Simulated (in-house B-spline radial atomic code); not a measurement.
**Ar⁵⁺: symmetry-violating constants of one valence electron**

Aim: for Ar⁵⁺, one electron outside the core [Ne] 3s2, the dipole amplitudes that the weak charge of the nucleus induces, the enhancement of an electron EDM and the field-shift constants, at three levels.

The numbers are computed with an in-house B-spline radial atomic code, version 1 (Dirac-Hartree-Fock, RPA and Brueckner orbitals, sums over states, B-spline basis), except any that are marked as measured or tabulated.

### 1 What is computed

| Item | Value |
| --- | --- |
| element | argon (Z = 18) |
| charge | +5 |
| closed core | [Ne] 3s2 |
| nucleus | mass number 40, rms radius 3.427 fm |

### 2 The run

The run's settings:

```ini
basis_form = 2
Z = 18
core_configuration = [Ne] 3s2
rms_radius = 3.4274
mass_number = 40
speed_of_light = 137.035999084
box_radius = 11.667
lmax = 6
intervals = 63
virtual_cutoff = 648.0
```

Started as:

```
$ python run_mb.py task.json out
```

task.json holds these settings.

From the run's result record (rounded, not every field):

```text
{
  "status": "converged",
  "levels_used [hartree]": {
    "4s1/2": [-1.767763, -1.78298],
    "5s1/2": [-1.017233, -1.022376],
    "6s1/2": [-0.6571181, -0.6597593],
    "3p1/2": [-3.311552, -3.359412],
    "4p1/2": [-1.547323, -1.560039],
    "5p1/2": [-0.9191446, -0.9240858],
    "3p3/2": [-3.300997, -3.348852],
    "4p3/2": [-1.544166, -1.55683],
    "5p3/2": [-0.9176952, -0.9226197],
    "3d3/2": [-2.362869, -2.446738],
    "4d3/2": [-1.257076, -1.271148],
    "5d3/2": [-0.7853464, -0.790908],
    "3d5/2": [-2.362383, -2.445203],
    "4d5/2": [-1.256871, -1.270851],
    "5d5/2": [-0.7852381, -0.790772]
  },
  "lowest_core_excitation [hartree]": 0.461682
}
```

It took 13 s on 1 thread of Arm Neoverse N1, shared host; peak memory 0.21 GiB.

Valence levels (eV):

| state | DHF | Brueckner | shift |
| --- | --- | --- | --- |
| 4s1/2 | -48.1033 | -48.5174 | -0.414 |
| 5s1/2 | -27.6803 | -27.8203 | -0.140 |
| 6s1/2 | -17.8811 | -17.9530 | -0.0719 |
| 3p1/2 | -90.1119 | -91.4143 | -1.30 |
| 4p1/2 | -42.1048 | -42.4508 | -0.346 |
| 5p1/2 | -25.0112 | -25.1457 | -0.134 |
| 3p3/2 | -89.8247 | -91.1269 | -1.30 |
| 4p3/2 | -42.0189 | -42.3635 | -0.345 |
| 5p3/2 | -24.9718 | -25.1058 | -0.134 |

### 3 Parity-violating amplitudes

In the record:

```text
{
  "pnc": [
    ["5s1/2", "4s1/2", 0.00021201, 0.00022239, 0.00022464],
    ["3d3/2", "4s1/2", 0.00053879, 0.00057568, 0.00055514],
    ["4p1/2", "3p1/2", 0.00010848, 0.00021845, 0.00020335],
    ["3p3/2", "3p1/2", 0.00050962, 0.0011619, 0.0010766],
    ["6s1/2", "4s1/2", 9.7372e-05, 9.1586e-05, 9.2718e-05]
  ]
}
```

Size of E1 per unit weak charge (10⁻¹¹ e bohr):

| pair of states | DHF | RPA | Brueckner + RPA |
| --- | --- | --- | --- |
| 5s1/2 – 4s1/2 | 0.0002120 | 0.0002224 | 0.0002246 |
| 3d3/2 – 4s1/2 | 0.0005388 | 0.0005757 | 0.0005551 |
| 4p1/2 – 3p1/2 | 0.0001085 | 0.0002184 | 0.0002034 |
| 3p3/2 – 3p1/2 | 0.0005096 | 0.001162 | 0.001077 |
| 6s1/2 – 4s1/2 | 9.737e-05 | 9.159e-05 | 9.272e-05 |

### 4 Electron EDM and scalar-pseudoscalar coupling

From the result record:

```text
{
  "edm": [
    ["4s1/2", 2.3501, 3.7793, 3.741, -0.019932, -0.03193, -0.031603],
    ["5s1/2", 4.2242, 6.7844, 6.7831, -0.035826, -0.057318, -0.057299],
    ["3p1/2", -0.89238, -4.6803, -4.3157, 0.0075682, 0.039539, 0.036456],
    ["4p1/2", -2.7197, -4.4589, -4.4213, 0.023065, 0.037671, 0.037349]
  ]
}
```

Enhancement factor of the electron EDM:

| state | DHF | RPA | Brueckner + RPA |
| --- | --- | --- | --- |
| 4s1/2 | 2.350 | 3.779 | 3.741 |
| 5s1/2 | 4.224 | 6.784 | 6.783 |
| 3p1/2 | -0.8924 | -4.680 | -4.316 |
| 4p1/2 | -2.720 | -4.459 | -4.421 |

### 5 Response to the nuclear radius

The record's fields for this part:

```text
{
  "field_shift [state, GHz/fm^2 (three levels)]": [
    ["4s1/2", 0.52554, 0.50149, 0.50943],
    ["5s1/2", 0.2341, 0.22053, 0.2232],
    ["3p1/2", 0.0043641, -0.43155, -0.43798],
    ["4p1/2", 0.0013408, -0.09809, -0.10062],
    ["3p3/2", 2.4637e-07, -0.43295, -0.43945],
    ["4p3/2", 6.4501e-08, -0.098419, -0.10095],
    ["3d3/2", -4.6612e-08, -0.29259, -0.30093],
    ["4d3/2", -2.4685e-08, -0.077472, -0.076704],
    ["3d5/2", -4.6595e-08, -0.29212, -0.30035],
    ["4d5/2", -2.4679e-08, -0.077324, -0.076597]
  ]
}
```

Field-shift constants (GHz/fm²):

| state | DHF | RPA | Brueckner + RPA |
| --- | --- | --- | --- |
| 4s1/2 | 0.5255 | 0.5015 | 0.5094 |
| 5s1/2 | 0.2341 | 0.2205 | 0.2232 |
| 3p1/2 | 0.004364 | -0.4315 | -0.4380 |
| 4p1/2 | 0.001341 | -0.09809 | -0.1006 |
| 3p3/2 | 2.464e-07 | -0.4330 | -0.4395 |
| 4p3/2 | 6.450e-08 | -0.09842 | -0.1009 |
| 3d3/2 | -4.661e-08 | -0.2926 | -0.3009 |
| 4d3/2 | -2.468e-08 | -0.07747 | -0.07670 |

### 6 Results

| quantity | value |
| --- | --- |
| E1 (5s1/2 – 4s1/2) per unit weak charge | 0.0002246 × 10⁻¹¹ e bohr |
| EDM enhancement, 4s1/2 | 3.741 |
| atomic EDM per C_SP and nucleon, 4s1/2 | -0.03160 × 10⁻²⁰ e cm |
| field shift, 4s1/2 | 0.5094 GHz/fm² |

What this shows: The 5s1/2 – 4s1/2 amplitude changes by +4.9 % from DHF to RPA and by +1.0 % more on Brueckner orbitals. The EDM enhancement of 4s1/2 is 3.74, so in that state the EDM exceeds the electron's own. It is not the lowest valence state computed (3p1/2). These effects come from s and p1/2 electrons at the nucleus and grow steeply with Z. 3p3/2 has no density at the nucleus, so its DHF field shift is near zero; the RPA value, -0.433 GHz/fm², comes from the core's response and has the opposite sign to that of the s states. Breit, QED, the neutron skin and higher orders are left out.
